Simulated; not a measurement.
# K3BrCl2: a trial structure relaxed, part 2 of 4

Aim: relax K3BrCl2 from this start, MAX phase (312) type (P6_3/mmc, No. 194), and see where it ends.

DFT PBE, scalar-relativistic, plane waves, PAW. Earlier steps stand in the parts before.

## (3) Coarse relaxation

File input.yaml:

```yaml
crystal:
  lattice:
    - [4.2744605638, 0.0, 0.0]
    - [-2.1372302819, 3.7017914357, 0.0]
    - [0.0, 0.0, 24.6442840321]
  atoms:
    - { symbol: K, position: [0.0, 0.0, 0.5] }
    - { symbol: K, position: [0.0, 0.0, 0.0] }
    - { symbol: K, position: [0.3333333333, 0.6666666667, 0.365] }
    - { symbol: K, position: [0.6666666667, 0.3333333333, 0.865] }
    - { symbol: K, position: [0.6666666667, 0.3333333333, 0.635] }
    - { symbol: K, position: [0.3333333333, 0.6666666667, 0.135] }
    - { symbol: Br, position: [0.0, 0.0, 0.25] }
    - { symbol: Br, position: [0.0, 0.0, 0.75] }
    - { symbol: Cl, position: [0.3333333333, 0.6666666667, 0.928] }
    - { symbol: Cl, position: [0.6666666667, 0.3333333333, 0.428] }
    - { symbol: Cl, position: [0.6666666667, 0.3333333333, 0.072] }
    - { symbol: Cl, position: [0.3333333333, 0.6666666667, 0.572] }
basis:
  ecutwfc: 420
kpoints:
  mp_grid: { grid: [6, 6, 1] }
hamiltonian:
  xc: pbe
scf:
  occupations: { method: gaussian, width: 0.1 }
  lower_state_search: "off"
output:
  forces: true
  stress: true
  eigenvalues: true
relax:
  adjacent_minimum: "off"
  f_tol: 0.04
  max_steps: 70
  cell: { stress_tol: 0.4 }
```

Launch:

```sh
> dft run input.yaml --threads 1 --pin off --max-ram 2560MiB --backend cpu --events-out ev --progress --plain --runs-dir out
```

The log of the run:

```text
Warning: RAYON_NUM_THREADS=1 ignored (pool sized by the plan → 1); use --threads N
Engine: dft, aarch64-unknown-linux-gnu
Pseudopotentials: kind: paw
Pseudopotential: K, paw, valence charge 9, recommended cutoff 420 eV (normal), K.paw
Pseudopotential: Br, paw, valence charge 7, recommended cutoff 420 eV (normal), Br.paw
Pseudopotential: Cl, paw, valence charge 7, recommended cutoff 420 eV (normal), Cl.paw
Functional definition: PBE
  parameter kappa = 0.804
  parameter beta = 0.06672455060314922
  exchange = pbe_x(kappa = kappa, mu = beta*pi^2/3)
  correlation = pbe_c(beta = beta)
Crystal: 12 atoms, lattice volume = 389.950 Å³
Basis set: ecut = 420 eV, 7613 PW (Γ), exchange–correlation on 60×60×360 points (8 copies of the dense FFT grid, shifted against one another)
Bands: 60, of which v1, the nominal top of the filled ones, is band 48 counted from 1 (47 counted from 0)
Symmetry: 24 space group operations
Space group: P63/mmc (ITA 194), of the structure as read, at distance tolerance 7.3e-5 Å
k-points: 7 of 36
Non-local potential: K, projectors of the file, l = 0: 3, l = 1: 2, l = 2: 2
Non-local potential: Br, projectors of the file, l = 0: 2, l = 1: 2, l = 2: 2
Non-local potential: Cl, projectors of the file, l = 0: 2, l = 1: 2, l = 2: 2
PAW form: soft (Blöchl's): semilocal exchange-correlation on the pseudo side does not see the compensation charge
PAW one-centre angular grid: K, 110 points (default); XC on 64 Gauss nodes
PAW one-centre angular grid: Br, 110 points (default); XC on 64 Gauss nodes
PAW one-centre angular grid: Cl, 110 points (default); XC on 64 Gauss nodes
Initial density: superposition of atomic densities (neutral atoms: chi_scale 0, normalization atom), corrected by the library's trained network
Initial wavefunctions: pseudopotential atomic-orbital guess
Functional: x = pbe(κ = 0.804, μ = 0.2195149727645171), c = pbe(β = 0.06672455060314922)
SCF iter   1: F=—  HF=-19131.426551 eV  |F-HF|=—  |Δ(HF+E_count)|=         —  Δρ=1.06e-3  dr2=1.09e-2  ethr=1.77e-3  ⟨swp⟩=14.1  Hψ=2348  notcnv=0
preconditioner: auto → Resta (q_TF=auto, 2.160 Å⁻¹)  ε∞=2.6  [insulator: Δε(μ)=1.744 eV  Ē_g=13.823 eV  σ=0.100 eV  W_gap=1.00  n_scr=82 (ndim 8)  ℏωp=17.2 eV  f_vac=0.080  D(μ)=0.00/eV (n_scr^D=0)  ε∞_Penn≈2.6]
SCF iter   2: F=—  HF=-19131.423438 eV  |F-HF|=—  |Δ(HF+E_count)|=   3.11e-3  Δρ=5.28e-4  dr2=2.18e-3  ethr=1.14e-5  ⟨swp⟩=2.3  Hψ=687  notcnv=0
SCF iter   3: F=—  HF=-19131.423136 eV  |F-HF|=—  |Δ(HF+E_count)|=   3.02e-4  Δρ=1.30e-4  dr2=1.80e-4  ethr=2.27e-6  ⟨swp⟩=2.0  Hψ=525  notcnv=0
SCF iter   4: F=—  HF=-19131.423168 eV  |F-HF|=—  |Δ(HF+E_count)|=   3.18e-5  Δρ=3.65e-5  dr2=8.26e-6  ethr=1.88e-7  ⟨swp⟩=2.0  Hψ=525  notcnv=0
SCF iter   5: F=—  HF=-19131.422555 eV  |F-HF|=—  |Δ(HF+E_count)|=   6.13e-4  Δρ=9.65e-6  dr2=5.89e-7  ethr=8.60e-9  ⟨swp⟩=2.3  Hψ=589  notcnv=0
SCF iter   6: F=-19131.422556 eV  HF=-19131.422556 eV  |F-HF|=5.12e-8  |Δ(HF+E_count)|=   6.51e-7  Δρ=2.78e-6  dr2=3.64e-8  ethr=1.04e-10  ⟨swp⟩=14.4  Hψ=2220  notcnv=0
SCF 1 converged in 6 iterations: F = -19131.422556 eV  dr2 = 3.64e-8
relax step   1: F+E_penalty+E_count = -19131.42255617 eV  Δ(F+E_penalty+E_count) = +0.000e0 eV  max|allowed force component| = 1.653e0 eV/Å  Δτ_max = 0.0000 Å  P = +2.214 GPa  Ω = 389.950 Å³  (6 SCF iters, dr2 threshold 1.00e-7 eV, accepted)
Crystal: 12 atoms, lattice volume = 401.220 Å³
Basis set: ecut = 420 eV, 7935 PW (Γ), exchange–correlation on 60×60×360 points (8 copies of the dense FFT grid, shifted against one another)
Initial density: handed on by an earlier stage of this run
Initial wavefunctions: those handed on with the density
iter 1 solved again at ethr=3.91e-4 eV; its pass at ethr=3.10e-3 eV (dr2=3.76e-1 eV) is discarded
SCF iter   1: F=—  HF=-19132.851889 eV  |F-HF|=—  |Δ(HF+E_count)|=         —  Δρ=8.94e-3  dr2=3.95e-1  ethr=3.91e-4  ⟨swp⟩=1.0  Hψ=2189  notcnv=0
preconditioner: auto → Resta (q_TF=auto, 2.150 Å⁻¹)  ε∞=2.5  [insulator: Δε(μ)=2.739 eV  Ē_g=13.914 eV  σ=0.100 eV  W_gap=1.00  n_scr=82 (ndim 8)  ℏωp=17.0 eV  f_vac=0.090  D(μ)=0.00/eV (n_scr^D=0)  ε∞_Penn≈2.5]
SCF iter   2: F=—  HF=-19132.721887 eV  |F-HF|=—  |Δ(HF+E_count)|=   1.30e-1  Δρ=2.91e-3  dr2=3.93e-2  ethr=3.91e-4  ⟨swp⟩=2.0  Hψ=725  notcnv=0
SCF iter   3: F=—  HF=-19132.714061 eV  |F-HF|=—  |Δ(HF+E_count)|=   7.83e-3  Δρ=9.73e-4  dr2=2.89e-3  ethr=4.09e-5  ⟨swp⟩=2.0  Hψ=504  notcnv=0
SCF iter   4: F=—  HF=-19132.714846 eV  |F-HF|=—  |Δ(HF+E_count)|=   7.85e-4  Δρ=1.09e-4  dr2=6.03e-5  ethr=3.01e-6  ⟨swp⟩=2.0  Hψ=537  notcnv=0
SCF iter   5: F=—  HF=-19132.714326 eV  |F-HF|=—  |Δ(HF+E_count)|=   5.20e-4  Δρ=3.46e-5  dr2=8.26e-6  ethr=6.28e-8  ⟨swp⟩=2.9  Hψ=723  notcnv=0
SCF iter   6: F=-19132.714332 eV  HF=-19132.714331 eV  |F-HF|=3.70e-7  |Δ(HF+E_count)|=   5.34e-6  Δρ=6.14e-6  dr2=2.05e-7  ethr=1.25e-9  ⟨swp⟩=11.0  Hψ=2155  notcnv=0
SCF 2 converged in 6 iterations: F = -19132.714332 eV  dr2 = 2.05e-7
relax step   2: F+E_penalty+E_count = -19132.71433176 eV  Δ(F+E_penalty+E_count) = -1.292e0 eV  max|allowed force component| = 1.005e0 eV/Å  Δτ_max = 0.1948 Å  P = +0.846 GPa  Ω = 401.220 Å³  energy of the carried Pulay correction = -1.930e-4 eV  (6 SCF iters, dr2 threshold 1.20e-6 eV, accepted)
Crystal: 12 atoms, lattice volume = 404.349 Å³
Basis set: ecut = 420 eV, 7983 PW (Γ), exchange–correlation on 60×60×360 points (8 copies of the dense FFT grid, shifted against one another)
iter 1 solved again at ethr=3.75e-4 eV; its pass at ethr=3.10e-3 eV (dr2=3.60e-1 eV) is discarded
SCF iter   1: F=—  HF=-19133.554830 eV  |F-HF|=—  |Δ(HF+E_count)|=         —  Δρ=8.68e-3  dr2=3.70e-1  ethr=3.75e-4  ⟨swp⟩=1.0  Hψ=2309  notcnv=0
preconditioner: auto → Resta (q_TF=auto, 2.147 Å⁻¹)  ε∞=2.5  [insulator: Δε(μ)=3.548 eV  Ē_g=13.962 eV  σ=0.100 eV  W_gap=1.00  n_scr=82 (ndim 8)  ℏωp=16.9 eV  f_vac=0.092  D(μ)=0.00/eV (n_scr^D=0)  ε∞_Penn≈2.5]
SCF iter   2: F=—  HF=-19133.431473 eV  |F-HF|=—  |Δ(HF+E_count)|=   1.23e-1  Δρ=2.83e-3  dr2=3.69e-2  ethr=3.75e-4  ⟨swp⟩=2.0  Hψ=764  notcnv=0
SCF iter   3: F=—  HF=-19133.423661 eV  |F-HF|=—  |Δ(HF+E_count)|=   7.81e-3  Δρ=9.30e-4  dr2=2.59e-3  ethr=3.84e-5  ⟨swp⟩=2.0  Hψ=560  notcnv=0
SCF iter   4: F=—  HF=-19133.424313 eV  |F-HF|=—  |Δ(HF+E_count)|=   6.52e-4  Δρ=9.73e-5  dr2=4.99e-5  ethr=2.70e-6  ⟨swp⟩=2.9  Hψ=713  notcnv=0
SCF iter   5: F=—  HF=-19133.423802 eV  |F-HF|=—  |Δ(HF+E_count)|=   5.11e-4  Δρ=2.24e-5  dr2=2.42e-6  ethr=5.20e-8  ⟨swp⟩=2.0  Hψ=686  notcnv=0
SCF iter   6: F=-19133.423805 eV  HF=-19133.423805 eV  |F-HF|=2.84e-7  |Δ(HF+E_count)|=   2.45e-6  Δρ=5.20e-6  dr2=2.06e-7  ethr=1.25e-9  ⟨swp⟩=9.4  Hψ=1797  notcnv=0
SCF 3 converged in 6 iterations: F = -19133.423805 eV  dr2 = 2.06e-7
relax step   3: F+E_penalty+E_count = -19133.42380512 eV  Δ(F+E_penalty+E_count) = -7.095e-1 eV  max|allowed force component| = 5.234e-1 eV/Å  Δτ_max = 0.1949 Å  P = +0.316 GPa  Ω = 404.349 Å³  energy of the carried Pulay correction = -2.456e-4 eV  (6 SCF iters, dr2 threshold 1.20e-6 eV, accepted)
Crystal: 12 atoms, lattice volume = 404.342 Å³
Basis set: ecut = 420 eV, 7921 PW (Γ), exchange–correlation on 60×60×360 points (8 copies of the dense FFT grid, shifted against one another)
iter 1 solved again at ethr=3.94e-4 eV; its pass at ethr=3.10e-3 eV (dr2=3.79e-1 eV) is discarded
SCF iter   1: F=—  HF=-19133.892835 eV  |F-HF|=—  |Δ(HF+E_count)|=         —  Δρ=8.84e-3  dr2=3.84e-1  ethr=3.94e-4  ⟨swp⟩=1.0  Hψ=2264  notcnv=0
preconditioner: auto → Resta (q_TF=auto, 2.147 Å⁻¹)  ε∞=2.5  [insulator: Δε(μ)=4.316 eV  Ē_g=13.999 eV  σ=0.100 eV  W_gap=1.00  n_scr=80 (ndim 8)  ℏωp=16.9 eV  f_vac=0.091  D(μ)=0.00/eV (n_scr^D=0)  ε∞_Penn≈2.5]
SCF iter   2: F=—  HF=-19133.766368 eV  |F-HF|=—  |Δ(HF+E_count)|=   1.26e-1  Δρ=2.87e-3  dr2=3.68e-2  ethr=3.94e-4  ⟨swp⟩=2.0  Hψ=750  notcnv=0
SCF iter   3: F=—  HF=-19133.758827 eV  |F-HF|=—  |Δ(HF+E_count)|=   7.54e-3  Δρ=9.28e-4  dr2=2.31e-3  ethr=3.83e-5  ⟨swp⟩=2.1  Hψ=578  notcnv=0
SCF iter   4: F=—  HF=-19133.759514 eV  |F-HF|=—  |Δ(HF+E_count)|=   6.88e-4  Δρ=8.80e-5  dr2=4.33e-5  ethr=2.41e-6  ⟨swp⟩=2.6  Hψ=675  notcnv=0
SCF iter   5: F=—  HF=-19133.758988 eV  |F-HF|=—  |Δ(HF+E_count)|=   5.26e-4  Δρ=1.88e-5  dr2=1.91e-6  ethr=4.51e-8  ⟨swp⟩=2.0  Hψ=686  notcnv=0
SCF iter   6: F=-19133.758990 eV  HF=-19133.758990 eV  |F-HF|=2.36e-7  |Δ(HF+E_count)|=   1.70e-6  Δρ=5.94e-6  dr2=2.09e-7  ethr=1.25e-9  ⟨swp⟩=10.6  Hψ=1821  notcnv=0
SCF 4 converged in 6 iterations: F = -19133.758990 eV  dr2 = 2.09e-7
relax step   4: F+E_penalty+E_count = -19133.75899032 eV  Δ(F+E_penalty+E_count) = -3.352e-1 eV  max|allowed force component| = 7.890e-2 eV/Å  Δτ_max = 0.1959 Å  P = +0.198 GPa  Ω = 404.342 Å³  energy of the carried Pulay correction = -2.455e-4 eV  (6 SCF iters, dr2 threshold 1.20e-6 eV, accepted)
Crystal: 12 atoms, lattice volume = 406.758 Å³
Basis set: ecut = 420 eV, 7979 PW (Γ), exchange–correlation on 60×60×360 points (8 copies of the dense FFT grid, shifted against one another)
iter 1 solved again at ethr=2.15e-5 eV; its pass at ethr=3.10e-3 eV (dr2=2.06e-2 eV) is discarded
SCF iter   1: F=—  HF=-19133.801071 eV  |F-HF|=—  |Δ(HF+E_count)|=         —  Δρ=2.14e-3  dr2=2.19e-2  ethr=2.15e-5  ⟨swp⟩=2.3  Hψ=2313  notcnv=0
preconditioner: auto → Resta (q_TF=auto, 2.145 Å⁻¹)  ε∞=2.5  [insulator: Δε(μ)=4.420 eV  Ē_g=13.986 eV  σ=0.100 eV  W_gap=1.00  n_scr=80 (ndim 8)  ℏωp=16.9 eV  f_vac=0.093  D(μ)=0.00/eV (n_scr^D=0)  ε∞_Penn≈2.5]
SCF iter   2: F=—  HF=-19133.794566 eV  |F-HF|=—  |Δ(HF+E_count)|=   6.50e-3  Δρ=7.51e-4  dr2=2.17e-3  ethr=2.15e-5  ⟨swp⟩=2.6  Hψ=680  notcnv=0
SCF iter   3: F=—  HF=-19133.794428 eV  |F-HF|=—  |Δ(HF+E_count)|=   1.38e-4  Δρ=2.36e-4  dr2=1.48e-4  ethr=2.26e-6  ⟨swp⟩=2.0  Hψ=615  notcnv=0
SCF iter   4: F=—  HF=-19133.793945 eV  |F-HF|=—  |Δ(HF+E_count)|=   4.84e-4  Δρ=2.44e-5  dr2=3.48e-6  ethr=1.54e-7  ⟨swp⟩=2.1  Hψ=586  notcnv=0
SCF iter   5: F=—  HF=-19133.793950 eV  |F-HF|=—  |Δ(HF+E_count)|=   5.62e-6  Δρ=9.21e-6  dr2=5.87e-7  ethr=5.09e-10  ⟨swp⟩=11.0  Hψ=1963  notcnv=0
SCF iter   6: F=-19133.793950 eV  HF=-19133.793950 eV  |F-HF|=2.62e-8  |Δ(HF+E_count)|=   2.26e-7  Δρ=1.75e-6  dr2=2.08e-8  ethr=5.09e-10  ⟨swp⟩=5.0  Hψ=1457  notcnv=0
SCF 5 converged in 6 iterations: F = -19133.793950 eV  dr2 = 2.08e-8
relax step   5: F+E_penalty+E_count = -19133.79395049 eV  Δ(F+E_penalty+E_count) = -3.496e-2 eV  max|allowed force component| = 1.479e-2 eV/Å  Δτ_max = 0.0426 Å  P = +0.123 GPa  Ω = 406.758 Å³  energy of the carried Pulay correction = -2.858e-4 eV  (6 SCF iters, dr2 threshold 4.88e-7 eV, accepted)
Basis set: ecut = 420 eV, 7979 PW (Γ), exchange–correlation on 64×64×320 points (8 copies of the dense FFT grid, shifted against one another)
Initial wavefunctions: pseudopotential atomic-orbital guess (no wavefunctions were taken with the density)
iter 1 solved again at ethr=1.93e-7 eV; its pass at ethr=3.10e-3 eV (dr2=1.85e-4 eV) is discarded
SCF iter   1: F=—  HF=-19133.794026 eV  |F-HF|=—  |Δ(HF+E_count)|=         —  Δρ=4.33e-5  dr2=8.18e-7  ethr=1.93e-7  ⟨swp⟩=4.3  Hψ=3333  notcnv=0
preconditioner: auto → Resta (q_TF=auto, 2.145 Å⁻¹)  ε∞=2.5  [insulator: Δε(μ)=4.394 eV  Ē_g=13.982 eV  σ=0.100 eV  W_gap=1.00  n_scr=80 (ndim 8)  ℏωp=16.9 eV  f_vac=0.093  D(μ)=0.00/eV (n_scr^D=0)  ε∞_Penn≈2.5]
SCF iter   2: F=—  HF=-19133.794389 eV  |F-HF|=—  |Δ(HF+E_count)|=   3.62e-4  Δρ=2.25e-5  dr2=2.19e-7  ethr=8.52e-10  ⟨swp⟩=2.3  Hψ=766  notcnv=0
SCF iter   3: F=-19133.794405 eV  HF=-19133.794405 eV  |F-HF|=1.58e-9  |Δ(HF+E_count)|=   1.62e-5  Δρ=7.80e-7  dr2=1.80e-9  ethr=8.00e-12  ⟨swp⟩=8.6  Hψ=2130  notcnv=0
SCF 6 converged in 3 iterations: F = -19133.794405 eV  dr2 = 1.80e-9
relax step   6: F+E_penalty+E_count = -19133.79440481 eV  Δ(F+E_penalty+E_count) = -4.543e-4 eV  max|allowed force component| = 1.478e-2 eV/Å  Δτ_max = 0.0000 Å  P = +0.125 GPa  Ω = 406.758 Å³  stress off target by 1.96e-1 GPa  SCF on the basis re-selected at this cell (its energy is not comparable with the rows above)  (3 SCF iters)
basis re-selected at this cell: Δ(F+E_penalty+E_count) = -4.543e-4 eV, ΔP = +0.002 GPa vs the last step (what re-selecting the basis moved, of the pressure what is left beyond the Pulay correction that the steps carried, after the strain that the cell walked since its last selection, with what the two solves' SCF thresholds leave and, on support functions, any second-order correction that the steps lacked; it is no measure of the basis error at this ecutwfc). The dense FFT grid was sized anew with the basis: this SCF ran on 32×32×160 points, the steps before it on 30×30×180, so part of this shift can come from that change (see relax.cell in the input reference). This SCF's stress stands 1.96e-1 GPa from its target on what of the cell is left free (relax.cell.stress_tol is 4.00e-1 GPa) and its largest allowed force component is 1.48e-2 eV/Å (relax.f_tol is 4.00e-2 eV/Å): within both
SCF converged after 3 iterations
Free energy (F): -19133.794405 eV
Harris-Foulkes:  -19133.794405 eV  (|F-HF|=1.58e-9)
Internal energy: -19133.794405 eV  (E = F + TS)
E sigma→0 (E₀):  -19133.794405 eV
Fermi energy:    3.309094 eV
--- Per-component energies (eV) ---
  E_band       = -819.233755
  E_kinetic    = 2439.497775
  E_local      = -5155.262789  (includes V_loc(G=0)·N_el)
  E_nonlocal   = 329.670898
  E_hartree    = 1720.479553
  E_xc         = -1773.277447
  E_vxc        = -1690.463319  (∫ρ·V_xc dr)
  E_paw        = -11821.336933  (= ΣΔE_a)
  E_vpaw       = -183.635650  (= ΣTr[D̂ρ^β])
  E_aug_tail   = 0.000335  (compensation charges beyond the density's cutoff)
  E_ewald      = -4873.565797
  E_smearing   = -0.000000  (= −TS)
  E_closure    = 0.000000  (closes the sum)
  Σ components = -19133.794405   (vs F -19133.794405, Δ=0.00e0)
--- Forces (eV/Å), atoms counted from 1 ---
  atom   1  K     -0.00000000    -0.00000000     0.00000000
  atom   2  K     -0.00000000    -0.00000000    -0.00000000
  atom   3  K     -0.00000000    -0.00000000     0.01412077
  atom   4  K     -0.00000000     0.00000000     0.01412077
  atom   5  K     -0.00000000     0.00000000    -0.01412077
  atom   6  K     -0.00000000    -0.00000000    -0.01412077
  atom   7  Br     0.00000000     0.00000000     0.00000000
  atom   8  Br     0.00000000    -0.00000000     0.00000000
  atom   9  Cl    -0.00000000     0.00000000    -0.01477906
  atom  10  Cl    -0.00000000    -0.00000000    -0.01477906
  atom  11  Cl     0.00000000    -0.00000000     0.01477906
  atom  12  Cl     0.00000000     0.00000000     0.01477906
  max |Σ_I F_I| component: 3.47e-18 eV/Å
--- Stress (GPa, compression-positive) ---
        0.196158       0.000000       0.000000
        0.000000       0.196158       0.000000
        0.000000       0.000000      -0.016284
  P = ⅓ Tr σ = 0.1253 GPa (1.253 kbar)
--- Band table (eV; the first three rows and the last of 7) ---
  k-point 0: bands = ["-26.8126", "-26.8119", "-26.8086", "-26.8075", "-26.7999", "-26.7996", "-11.7153", "-11.7063", "-11.6356", "-11.6225", "-11.2779", "-11.2721", "-10.2855", "-10.2855", "-10.2850", "-10.2850", "-10.2769", "-10.2769", "-10.2757", "-10.2757", "-10.2687", "-10.2687", "-10.2681", "-10.2681", "-10.2647", "-10.2072", "-10.1997", "-10.1009", "-10.0844", "-10.0413", "-0.3910", "-0.2772", "-0.0574", "0.2050", "0.2578", "0.2578", "0.2658", "0.2658", "0.4030", "0.4030", "0.4136", "0.4136", "0.5340", "0.7023", "1.1081", "1.1081", "1.1111", "1.1111", "5.5050", "6.0980", "6.1247", "7.2959", "7.3152", "7.8351", "8.1585", "8.2032", "8.7179", "8.7409", "8.8424", "8.9364"]
  k-point 1: bands = ["-26.8111", "-26.8105", "-26.8071", "-26.8063", "-26.7988", "-26.7985", "-11.6803", "-11.6763", "-11.6406", "-11.6358", "-11.2690", "-11.2681", "-10.3060", "-10.3049", "-10.2981", "-10.2967", "-10.2936", "-10.2909", "-10.2858", "-10.2810", "-10.2809", "-10.2723", "-10.2703", "-10.2640", "-10.2231", "-10.1805", "-10.1759", "-10.1243", "-10.1142", "-10.0934", "-0.2781", "-0.2224", "-0.0767", "0.0685", "0.1381", "0.2259", "0.2468", "0.2526", "0.2604", "0.2670", "0.3668", "0.3741", "0.6291", "0.6631", "0.8510", "0.8704", "1.0556", "1.0573", "6.0628", "6.5319", "6.5373", "7.5739", "7.6064", "7.9580", "8.0228", "8.2779", "8.2785", "8.5890", "8.6649", "8.8297"]
  k-point 2: bands = ["-26.8081", "-26.8078", "-26.8041", "-26.8038", "-26.7964", "-26.7963", "-11.6802", "-11.6755", "-11.6048", "-11.5985", "-11.2255", "-11.2236", "-10.3521", "-10.3485", "-10.3263", "-10.3089", "-10.3078", "-10.3027", "-10.3012", "-10.2917", "-10.2814", "-10.2805", "-10.2771", "-10.2733", "-10.2673", "-10.2094", "-10.2020", "-10.1252", "-10.1239", "-10.0945", "-0.2428", "-0.2413", "-0.1224", "-0.1016", "-0.0034", "0.0030", "0.1832", "0.2252", "0.2277", "0.2301", "0.2934", "0.2963", "0.4685", "0.4971", "0.6209", "0.6382", "0.9564", "0.9568", "7.1781", "7.3720", "7.4382", "7.4430", "7.6080", "7.7561", "8.0421", "8.1991", "8.3336", "8.5952", "8.7925", "9.2135"]
  k-point 6: bands = ["-26.8058", "-26.8058", "-26.8019", "-26.8019", "-26.7946", "-26.7946", "-11.6225", "-11.6225", "-11.6219", "-11.6219", "-11.1995", "-11.1994", "-10.3590", "-10.3588", "-10.3588", "-10.3426", "-10.3333", "-10.3333", "-10.3294", "-10.3294", "-10.3153", "-10.2945", "-10.2744", "-10.2744", "-10.1732", "-10.1732", "-10.1679", "-10.1665", "-10.1665", "-10.1633", "-0.1593", "-0.1557", "-0.0936", "-0.0936", "-0.0561", "-0.0561", "0.0744", "0.0804", "0.1422", "0.1422", "0.1651", "0.1651", "0.4538", "0.4538", "0.5473", "0.5473", "0.6336", "0.6364", "7.9309", "8.1485", "8.2585", "8.2585", "8.2909", "8.2909", "8.4916", "8.8766", "8.8766", "8.9195", "8.9608", "8.9608"]
--- Relaxed structure (5 steps of the walk, 5 accepted, 1 SCFs on fresh bases) ---
  F+E_penalty+E_count = -19133.79440481 eV   max|allowed force component| = 1.478e-2 eV/Å   (the final SCF, on the basis selected at the relaxed cell)
  cell:  # Å, volume = 406.7582 Å³
    - [4.520614645536508, -2.2536266710946384e-34, 0.0]
    - [-2.260307322768254, 3.9149671237546015, 0.0]
    - [0.0, 0.0, 22.983209471788193]
  atoms:
    - { symbol: K, position: [4.343063592291441e-35, 1.9589148026495986e-35, 0.49999999999999994] }
    - { symbol: K, position: [2.925279953880783e-35, -1.252124793163344e-35, 4.575382502150302e-19] }
    - { symbol: K, position: [0.3333333333333333, 0.6666666666666666, 0.3395120501144779] }
    - { symbol: K, position: [0.6666666666666666, 0.3333333333333333, 0.8395120501144779] }
    - { symbol: K, position: [0.6666666666666666, 0.3333333333333333, 0.6604879498855217] }
    - { symbol: K, position: [0.3333333333333333, 0.6666666666666666, 0.16048794988552198] }
    - { symbol: Br, position: [-1.488525359212864e-33, -7.051302949272354e-34, 0.24999999999999997] }
    - { symbol: Br, position: [1.055134484798079e-33, 1.0930518787280128e-33, 0.7499999999999998] }
    - { symbol: Cl, position: [0.3333333333333333, 0.6666666666666666, 0.9200560969867095] }
    - { symbol: Cl, position: [0.6666666666666666, 0.3333333333333333, 0.4200560969867095] }
    - { symbol: Cl, position: [0.6666666666666666, 0.3333333333333333, 0.07994390301329043] }
    - { symbol: Cl, position: [0.3333333333333333, 0.6666666666666666, 0.5799439030132904] }
```

Run time: 59 s. Hardware: 1 thread of Arm Neoverse V2, shared host; peak memory 0.6 GiB.

Relaxation path:

| step | E - E(step 1) (eV/cell) | largest force component (eV/Å) | pressure (GPa) | volume (Å³) |
| --- | --- | --- | --- | --- |
| 1 | 0.0000 | 1.6529 | 2.21 | 389.95 |
| 2 | -1.2918 | 1.0048 | 0.85 | 401.22 |
| 3 | -2.0012 | 0.5234 | 0.32 | 404.35 |
| 4 | -2.3364 | 0.0789 | 0.20 | 404.34 |
| 5 | -2.3714 | 0.0148 | 0.12 | 406.76 |
| 6 | -2.3718 | 0.0148 | 0.13 | 406.76 |

Step 1 is the start. Step 6 repeats the geometry before it on a plane-wave basis chosen anew for that cell, so its energy need not be comparable with the rows above.

|  | before | after | change |
| --- | --- | --- | --- |
| a (Å) | 4.274 | 4.521 | +5.8 % |
| b (Å) | 4.274 | 4.521 | +5.8 % |
| c (Å) | 24.644 | 22.983 | -6.7 % |
| volume (Å³/atom) | 32.50 | 33.90 | +4.3 % |
| shortest distance (Å) | 2.916 | 3.192 | +9.5 % |
| space group (0.01 Å) | P6_3/mmc | P6_3/mmc | same |

Forces and stress were held to the start's 24 operations: a distortion of lower symmetry was not tested.

(Part 2 of 4 ends here.)
